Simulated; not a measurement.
# The pair BF₄···ClH, charge −1: a pair, distance and angle

A grid of calculations on the pair BF₄···ClH, charge −1, to see where the energy is lowest and how it rises around there.

The runs use an electronic-structure code; RKS PBE0-D4/def2-SVPD.

## 1. The system as given

7 atoms, charge -1, spin multiplicity 1.

Atoms are counted from 1 here; the program's logs count them from 0.

Bond lengths: F1–B2 1.485 Å, B2–F3 1.405 Å, B2–F4 1.405 Å, B2–F5 1.405 Å, Cl6–H7 1.373 Å. Angles: F1–B2–F3 107.8°, F1–B2–F4 106.7°, F1–B2–F5 107.8°, F3–B2–F4 111.5°, F3–B2–F5 111.3°, F4–B2–F5 111.5°.

As a file:

```xyz
7
charge -1, multiplicity 1
F     0.6774    0.4136    0.2289
B    -0.0789   -0.0576   -0.9585
F    -1.3384    0.5642   -0.9389
F     0.6652    0.3219   -2.0887
F    -0.1970   -1.4543   -0.8647
Cl    0.0086    0.0373    2.9820
H     0.2630    0.1749    1.6397
```

This geometry comes from a loose relaxation at PBE in a small basis, which is not shown.

## 2. Relaxing the molecule

Input file input.yaml:

```yaml
crystal:
  periodic: [false, false, false]
  atoms:
    - { symbol: F, position_ang: [0.677437, 0.413592, 0.228934] }
    - { symbol: B, position_ang: [-0.078866, -0.057648, -0.958524] }
    - { symbol: F, position_ang: [-1.338432, 0.56423, -0.938856] }
    - { symbol: F, position_ang: [0.665168, 0.321902, -2.088716] }
    - { symbol: F, position_ang: [-0.196977, -1.454301, -0.864655] }
    - { symbol: Cl, position_ang: [0.008623, 0.037338, 2.981977] }
    - { symbol: H, position_ang: [0.263046, 0.174887, 1.639739] }
total_charge: -1
basis:
  gaussian: { orbitals: def2-SVPD }
hamiltonian:
  xc: pbe0
  dispersion: d4
output:
  forces: true
relax:
  f_tol: 0.003
  max_steps: 120
```

Run with:

```console
dft run input.yaml --threads 1 --pin off --max-ram 2560MiB --backend cpu --events-out ev --progress --plain --runs-dir out
```

What it wrote, shortened:

```text
Warning: RAYON_NUM_THREADS=1 ignored (pool sized by the plan → 1); use --threads N
[...]
Functional definition: PBE0
[...]
1249 factors; their error is unknown
[...]
mean field -24064.81566128 eV, -884.3656638343 hartree, gradient 2.9e-5 eV, S^2 0.000000; 0 other end points of the search recorded, 0 dependent functions left out
[...]
reference -24064.81569771 eV, -884.3656651730 hartree; 30, 30 occupied and 117, 117 virtual orbitals, 1249 factors
relax step   1: F+E_penalty+E_count = -24064.91115677 eV  Δ(F+E_penalty+E_count) = +0.000e0 eV  max|allowed force component| = 6.049e-1 eV/Å  Δτ_max = 0.0000 Å  (26 SCF iters, accepted)
[...]
relax step   4: F+E_penalty+E_count = -24064.93469784 eV  Δ(F+E_penalty+E_count) = -4.154e-4 eV  max|allowed force component| = 5.556e-2 eV/Å  Δτ_max = 0.0056 Å  (31 SCF iters, accepted)
[...]
relax step   7: F+E_penalty+E_count = -24064.93528048 eV  Δ(F+E_penalty+E_count) = -1.387e-4 eV  max|allowed force component| = 1.256e-2 eV/Å  Δτ_max = 0.0067 Å  (31 SCF iters, accepted)
[...]
relax step  10: F+E_penalty+E_count = -24064.93538090 eV  Δ(F+E_penalty+E_count) = -5.741e-6 eV  max|allowed force component| = 4.354e-3 eV/Å  Δτ_max = 0.0013 Å  (20 SCF iters, accepted)
[...]
relax step  12: F+E_penalty+E_count = -24064.93538483 eV  Δ(F+E_penalty+E_count) = -1.916e-6 eV  max|allowed force component| = 2.848e-3 eV/Å  Δτ_max = 0.0043 Å  (30 SCF iters, accepted)
[...]
relax step  13: F+E_penalty+E_count = -24064.93538572 eV  Δ(F+E_penalty+E_count) = -8.870e-7 eV  max|allowed force component| = 2.401e-3 eV/Å  Δτ_max = 0.0044 Å  (31 SCF iters, accepted)
1249 factors; their error is unknown
[...]
mean field -24064.84009386 eV, -884.3665617151 hartree, gradient 1.1e-5 eV, S^2 0.000000; 1 other end points of the search recorded, 0 dependent functions left out
[...]
reference -24064.84013033 eV, -884.3665630551 hartree; 30, 30 occupied and 117, 117 virtual orbitals, 1249 factors
Total energy: -24064.93542219 eV, -884.3700649662 hartree
Atom 0 at     0.664052     0.380427     0.216326 Å, force    -0.000675    -0.000029    -0.001510 eV/Å
Atom 1 at    -0.074682    -0.059505    -0.961047 Å, force     0.000899     0.000323     0.000754 eV/Å
Atom 2 at    -1.324186     0.553796    -0.936260 Å, force    -0.000229     0.000078     0.000051 eV/Å
Atom 3 at     0.657744     0.332191    -2.078115 Å, force     0.000032     0.000076     0.000039 eV/Å
Atom 4 at    -0.195939    -1.444873    -0.897309 Å, force    -0.000118    -0.000181    -0.000066 eV/Å
Atom 5 at     0.017996     0.063298     2.989815 Å, force    -0.000655     0.000158     0.002401 eV/Å
Atom 6 at     0.255014     0.174665     1.666489 Å, force     0.000746    -0.000425    -0.001670 eV/Å
Dipole moment:     0.069330     0.044816     0.306013 e Å
```

Wall time 89 s (1 thread of Arm Neoverse V2, shared host); peak memory 0.34 GiB.

Step by step:

| step | energy from step 1 (eV) | largest force component (eV/Å) |
| --- | --- | --- |
| 1 | 0.0000 | 0.6049 |
| 2 | -0.0183 | 0.2538 |
| 3 | -0.0231 | 0.0678 |
| 4 | -0.0235 | 0.0556 |
| 5 | -0.0240 | 0.0143 |
| 6 | -0.0240 | 0.0962 |
| 7 | -0.0241 | 0.0126 |
| 8 | -0.0242 | 0.0022 |
| 9 | -0.0242 | 0.0141 |
| 10 | -0.0242 | 0.0044 |
| 11 | -0.0242 | 0.0002 |
| 12 | -0.0242 | 0.0028 |
| 13 | -0.0242 | 0.0024 |

Distances of close pairs at the start and the end, largest changes first:

| bond | before (Å) | after (Å) | change (Å) |
| --- | --- | --- | --- |
| F1–B2 | 1.485 | 1.458 | -0.027 |
| Cl6–H7 | 1.373 | 1.349 | -0.024 |
| B2–F4 | 1.405 | 1.392 | -0.013 |
| B2–F3 | 1.405 | 1.392 | -0.013 |
| B2–F5 | 1.405 | 1.392 | -0.013 |

## 3. Reference: BF4− by itself, as typed

Input file input.yaml:

```yaml
crystal:
  periodic: [false, false, false]
  atoms:
    - { symbol: F, position_ang: [0.664052, 0.380427, 0.216326] }
    - { symbol: B, position_ang: [-0.074682, -0.059505, -0.961047] }
    - { symbol: F, position_ang: [-1.324186, 0.553796, -0.93626] }
    - { symbol: F, position_ang: [0.657744, 0.332191, -2.078115] }
    - { symbol: F, position_ang: [-0.195939, -1.444873, -0.897309] }
total_charge: -1
basis:
  gaussian: { orbitals: def2-SVPD }
hamiltonian:
  xc: pbe0
  dispersion: d4
output:
  forces: true
```

Run with:

```console
dft run input.yaml --threads 1 --pin off --max-ram 2560MiB --backend cpu --events-out ev --progress --plain --runs-dir out
```

What it wrote, shortened:

```text
Warning: RAYON_NUM_THREADS=1 ignored (pool sized by the plan → 1); use --threads N
[...]
Functional definition: PBE0
[...]
899 factors; their error is unknown
[...]
mean field -11532.93242205 eV, -423.8274492080 hartree, gradient 1.8e-5 eV, S^2 0.000000; 0 other end points of the search recorded, 0 dependent functions left out
[...]
reference -11532.93245236 eV, -423.8274503219 hartree; 21, 21 occupied and 91, 91 virtual orbitals, 899 factors
Total energy: -11532.98960224 eV, -423.8295505414 hartree
Atom 0 at     0.664052     0.380427     0.216326 Å, force    -0.399820    -0.236219    -0.547891 eV/Å
Atom 1 at    -0.074682    -0.059505    -0.961047 Å, force     0.866124     0.514802     1.328057 eV/Å
Atom 2 at    -1.324186     0.553796    -0.936260 Å, force    -0.351215     0.059867    -0.169687 eV/Å
Atom 3 at     0.657744     0.332191    -2.078115 Å, force     0.012429    -0.001755    -0.448361 eV/Å
Atom 4 at    -0.195939    -1.444873    -0.897309 Å, force    -0.127518    -0.336694    -0.162117 eV/Å
Dipole moment:    -0.050307    -0.029899    -0.077216 e Å
```

It took 2.6 s on 1 thread of Arm Neoverse V2, shared host; peak memory 0.18 GiB.

## 4. The part HCl alone, at the geometry typed

Input file input.yaml:

```yaml
crystal:
  periodic: [false, false, false]
  atoms:
    - { symbol: Cl, position_ang: [0.017996, 0.063298, 2.989815] }
    - { symbol: H, position_ang: [0.255014, 0.174665, 1.666489] }
basis:
  gaussian: { orbitals: def2-SVPD }
hamiltonian:
  xc: pbe0
  dispersion: d4
output:
  forces: true
```

Run with:

```console
dft run input.yaml --threads 1 --pin off --max-ram 2560MiB --backend cpu --events-out ev --progress --plain --runs-dir out
```

What it wrote, shortened:

```text
Warning: RAYON_NUM_THREADS=1 ignored (pool sized by the plan → 1); use --threads N
[...]
Functional definition: PBE0
[...]
326 factors; integrals over basis functions are off by at most 1.2e-3 eV
[...]
mean field -12531.14765811 eV, -460.5111825188 hartree, gradient 5.5e-6 eV, S^2 0.000000; 0 other end points of the search recorded, 0 dependent functions left out
[...]
reference -12531.14768567 eV, -460.5111835315 hartree; 9, 9 occupied and 26, 26 virtual orbitals, 326 factors
Total energy: -12531.15231538 eV, -460.5113536702 hartree
Atom 0 at     0.017996     0.063298     2.989815 Å, force     0.293658     0.137980    -1.639560 eV/Å
Atom 1 at     0.255014     0.174665     1.666489 Å, force    -0.293658    -0.137980     1.639560 eV/Å
Dipole moment:     0.045299     0.021285    -0.252917 e Å
```

It took 0.3 s on 1 thread of Arm Neoverse V2, shared host; peak memory 0.068 GiB.

## 5. The grid

- distance F1···H7: 9 values from 1.277 to 3.277 Å
- turn of Cl6, H7 about F1: 9 values from −90.0 to 90.0 °

Nothing else is relaxed (both partners rigid). Energies count from the ion and the molecule far apart, frozen as in the relaxed pair, each in its own basis (no counterpoise correction). Points are written as (first, second).

Below, 3 of the grid's runs; all are launched alike.

## 6. Point (2.035 Å, 90.0°)

Input file input.yaml:

```yaml
crystal:
  periodic: [false, false, false]
  atoms:
    - { symbol: F, position_ang: [0.664052, 0.380427, 0.216326] }
    - { symbol: B, position_ang: [-0.074682, -0.059505, -0.961047] }
    - { symbol: F, position_ang: [-1.324186, 0.553796, -0.93626] }
    - { symbol: F, position_ang: [0.657744, 0.332191, -2.078115] }
    - { symbol: F, position_ang: [-0.195939, -1.444873, -0.897309] }
    - { symbol: Cl, position_ang: [-2.16865, -1.241777, -0.656633] }
    - { symbol: H, position_ang: [-1.019649, -0.584959, -0.395562] }
total_charge: -1
basis:
  gaussian: { orbitals: def2-SVPD }
hamiltonian:
  xc: pbe0
  dispersion: d4
output:
  forces: true
```

Run with:

```console
dft run input.yaml --threads 1 --pin off --max-ram 2560MiB --backend cpu --events-out ev --progress --plain --runs-dir out
```

What it wrote, shortened:

```text
Warning: RAYON_NUM_THREADS=1 ignored (pool sized by the plan → 1); use --threads N
[...]
Functional definition: PBE0
[...]
1249 factors; their error is unknown
[...]
mean field -24056.07041325 eV, -884.0442818969 hartree, gradient 7.7e-5 eV, S^2 0.000000; 0 other end points of the search recorded, 0 dependent functions left out
[...]
reference -24056.07044472 eV, -884.0442830534 hartree; 30, 30 occupied and 117, 117 virtual orbitals, 1249 factors
Total energy: -24056.19266583 eV, -884.0487745964 hartree
Atom 0 at     0.664052     0.380427     0.216326 Å, force    -0.877599    -0.513596    -0.822823 eV/Å
Atom 1 at    -0.074682    -0.059505    -0.961047 Å, force     8.139317     4.585980    -2.556467 eV/Å
Atom 2 at    -1.324186     0.553796    -0.936260 Å, force     3.420227     8.999993    -2.135383 eV/Å
Atom 3 at     0.657744     0.332191    -2.078115 Å, force    -0.402061    -0.228771     0.005441 eV/Å
Atom 4 at    -0.195939    -1.444873    -0.897309 Å, force     9.708295    -1.802201    -1.968291 eV/Å
Atom 5 at    -2.168650    -1.241777    -0.656633 Å, force   -12.445542    -6.894707     2.760116 eV/Å
Atom 6 at    -1.019649    -0.584959    -0.395562 Å, force    -7.542638    -4.146698     4.717407 eV/Å
Dipole moment:     0.263548     0.144874    -0.102992 e Å
```

It took 6.3 s on 1 thread of Arm Neoverse V2, shared host; peak memory 0.34 GiB.

That is 767 kJ/mol from the zero.

## 7. The run at (1.565 Å, 0.0°)

input.yaml, as its differences from that of step 6:

```diff
@@ -8,4 +8,4 @@
     - { symbol: F, position_ang: [-0.195939, -1.444873, -0.897309] }
-    - { symbol: Cl, position_ang: [-2.16865, -1.241777, -0.656633] }
-    - { symbol: H, position_ang: [-1.019649, -0.584959, -0.395562] }
+    - { symbol: Cl, position_ang: [0.006088, 0.057308, 3.03203] }
+    - { symbol: H, position_ang: [0.243107, 0.168676, 1.708704] }
 total_charge: -1
```

Run with:

```console
dft run input.yaml --threads 1 --pin off --max-ram 2560MiB --backend cpu --events-out ev --progress --plain --runs-dir out
```

What it wrote, shortened:

```text
Warning: RAYON_NUM_THREADS=1 ignored (pool sized by the plan → 1); use --threads N
[...]
Functional definition: PBE0
[...]
1249 factors; their error is unknown
[...]
mean field -24064.83828186 eV, -884.3664951251 hartree, gradient 3.3e-5 eV, S^2 0.000000; 0 other end points of the search recorded, 0 dependent functions left out
[...]
reference -24064.83831852 eV, -884.3664964724 hartree; 30, 30 occupied and 117, 117 virtual orbitals, 1249 factors
Total energy: -24064.93275803 eV, -884.3699670602 hartree
Atom 0 at     0.664052     0.380427     0.216326 Å, force    -0.054705    -0.029358     0.071621 eV/Å
Atom 1 at    -0.074682    -0.059505    -0.961047 Å, force     0.058029     0.034215     0.078835 eV/Å
Atom 2 at    -1.324186     0.553796    -0.936260 Å, force    -0.021570     0.003266    -0.007070 eV/Å
Atom 3 at     0.657744     0.332191    -2.078115 Å, force    -0.000295    -0.000590    -0.023943 eV/Å
Atom 4 at    -0.195939    -1.444873    -0.897309 Å, force    -0.008303    -0.020415    -0.006708 eV/Å
Atom 5 at     0.006088     0.057308     3.032030 Å, force     0.031689     0.015527    -0.165651 eV/Å
Atom 6 at     0.243107     0.168676     1.708704 Å, force    -0.004846    -0.002646     0.052917 eV/Å
Dipole moment:     0.063565     0.042249     0.345365 e Å
```

Run time: 5.9 s. Hardware: 1 thread of Arm Neoverse V2, shared host; peak memory 0.34 GiB.

That is −76 kJ/mol from the zero.

## 8. Point (1.277 Å, 67.5°)

input.yaml, as its differences from that of step 7:

```diff
@@ -8,4 +8,4 @@
     - { symbol: F, position_ang: [-0.195939, -1.444873, -0.897309] }
-    - { symbol: Cl, position_ang: [0.006088, 0.057308, 3.03203] }
-    - { symbol: H, position_ang: [0.243107, 0.168676, 1.708704] }
+    - { symbol: Cl, position_ang: [-1.595871, -0.894625, 0.592806] }
+    - { symbol: H, position_ang: [-0.44352, -0.245378, 0.327593] }
 total_charge: -1
```

Run with:

```console
dft run input.yaml --threads 1 --pin off --max-ram 2560MiB --backend cpu --events-out ev --progress --plain --runs-dir out
```

What it wrote, shortened:

```text
Warning: RAYON_NUM_THREADS=1 ignored (pool sized by the plan → 1); use --threads N
[...]
Functional definition: PBE0
[...]
1249 factors; their error is unknown
[...]
mean field -24059.46480168 eV, -884.1690233708 hartree, gradient 4.3e-5 eV, S^2 0.000000; 0 other end points of the search recorded, 0 dependent functions left out
[...]
reference -24059.46483370 eV, -884.1690245474 hartree; 30, 30 occupied and 117, 117 virtual orbitals, 1249 factors
Total energy: -24059.58898831 eV, -884.1735871451 hartree
Atom 0 at     0.664052     0.380427     0.216326 Å, force     1.319859     0.739643    -0.405916 eV/Å
Atom 1 at    -0.074682    -0.059505    -0.961047 Å, force     1.435692     0.730473    -4.959081 eV/Å
Atom 2 at    -1.324186     0.553796    -0.936260 Å, force     0.862727     3.540748    -4.215115 eV/Å
Atom 3 at     0.657744     0.332191    -2.078115 Å, force    -0.045948    -0.024171     0.098703 eV/Å
Atom 4 at    -0.195939    -1.444873    -0.897309 Å, force     3.614980    -1.232727    -4.218183 eV/Å
Atom 5 at    -1.595871    -0.894625     0.592806 Å, force    -4.816240    -2.523486     7.966220 eV/Å
Atom 6 at    -0.443520    -0.245378     0.327593 Å, force    -2.371070    -1.230480     5.733371 eV/Å
Dipole moment:     0.197403     0.108706    -0.099003 e Å
```

Wall time 6.1 s (1 thread of Arm Neoverse V2, shared host); peak memory 0.34 GiB.

That is 439 kJ/mol from the zero.

## 9. The map

81 points were computed. Energies in kJ/mol, from the ion and the molecule far apart, frozen as in the relaxed pair, each in its own basis (no counterpoise correction):

| turn of Cl6, H7 about F1 (°) ↓, distance F1···H7 (Å) → | 1.277 | 1.386 | 1.565 | 1.784 | 2.035 | 2.313 | 2.614 | 2.936 | 3.277 |
| --- | --- | --- | --- | --- | --- | --- | --- | --- | --- |
| 90.0 | 2687 | 2397 | 1924 | 1334 | 767 | 354 | 109 | −9 | −50 |
| 67.5 | 439 | 350 | 232 | 126 | 44 | −11 | −39 | −48 | −47 |
| 45.0 | 12 | −13 | −36 | −48 | −52 | −50 | −46 | −40 | −34 |
| 22.5 | −53 | −65 | −72 | −68 | −60 | −51 | −42 | −34 | −28 |
| 0.0 | −63 | −73 | −76 | −70 | −60 | −49 | −39 | −32 | −26 |
| −22.5 | −61 | −71 | −74 | −68 | −58 | −47 | −38 | −31 | −25 |
| −45.0 | −58 | −68 | −71 | −66 | −56 | −46 | −37 | −30 | −24 |
| −67.5 | −57 | −67 | −71 | −66 | −56 | −46 | −37 | −30 | −24 |
| −90.0 | −59 | −69 | −73 | −67 | −57 | −47 | −38 | −30 | −25 |

On the same grid, largest force on an atom (eV/Å):

```tsv
turn of Cl6, H7 about F1 (°) ↓, distance F1···H7 (Å) →	1.277	1.386	1.565	1.784	2.035	2.313	2.614	2.936	3.277
90.0	36.0	31.8	27.4	22.4	14.5	7.5	4.3	3.2	2.6
67.5	9.6	7.6	5.0	3.5	2.6	2.1	2.0	1.9	1.9
45.0	2.1	1.4	1.1	1.0	1.0	1.3	1.4	1.5	1.6
22.5	1.6	0.8	0.3	0.7	1.1	1.3	1.4	1.5	1.5
0.0	1.5	0.7	0.2	0.8	1.1	1.3	1.4	1.5	1.5
−22.5	1.3	0.6	0.3	0.8	1.2	1.3	1.4	1.5	1.5
−45.0	1.2	0.5	0.4	0.9	1.2	1.3	1.4	1.5	1.5
−67.5	1.2	0.6	0.4	0.9	1.2	1.3	1.4	1.5	1.5
−90.0	1.4	0.7	0.3	0.8	1.2	1.3	1.4	1.5	1.5
```

## 10. What came out

| quantity | value |
| --- | --- |
| lowest point | (1.565 Å, 0.0°), −76 kJ/mol |
| highest computed point | (1.277 Å, 90.0°), 2764 kJ/mol above the lowest |
| largest force on an atom (eV/Å) | 0.2 at (1.565 Å, 0.0°) to 36.0 at (1.277 Å, 90.0°); 0.2 at the lowest point |
| time for the whole task | 10 min on 1 thread, shared host |

In words: The lowest computed point is at (1.565 Å, 0.0°), −76 kJ/mol from the ion and the molecule far apart, frozen as in the relaxed pair, each in its own basis (no counterpoise correction). The grid is coarse, so the lowest point of the scanned range may lie between grid points; coordinates that were held can hide deeper minima. The highest computed point, (1.277 Å, 90.0°), lies 2764 kJ/mol above the lowest. Round the minimum the valley is somewhat tilted: raising distance F1···H7 shifts the best value of turn of Cl6, H7 about F1 upwards (coupling k₁₂/√(k₁₁k₂₂) about −0.2). Between some neighbouring points the energy changes steeply, from close contacts of the rigid frames or a change of state; the map doesn't tell which. No counterpoise correction was made, so wells between separate parts tend to come out somewhat too deep.
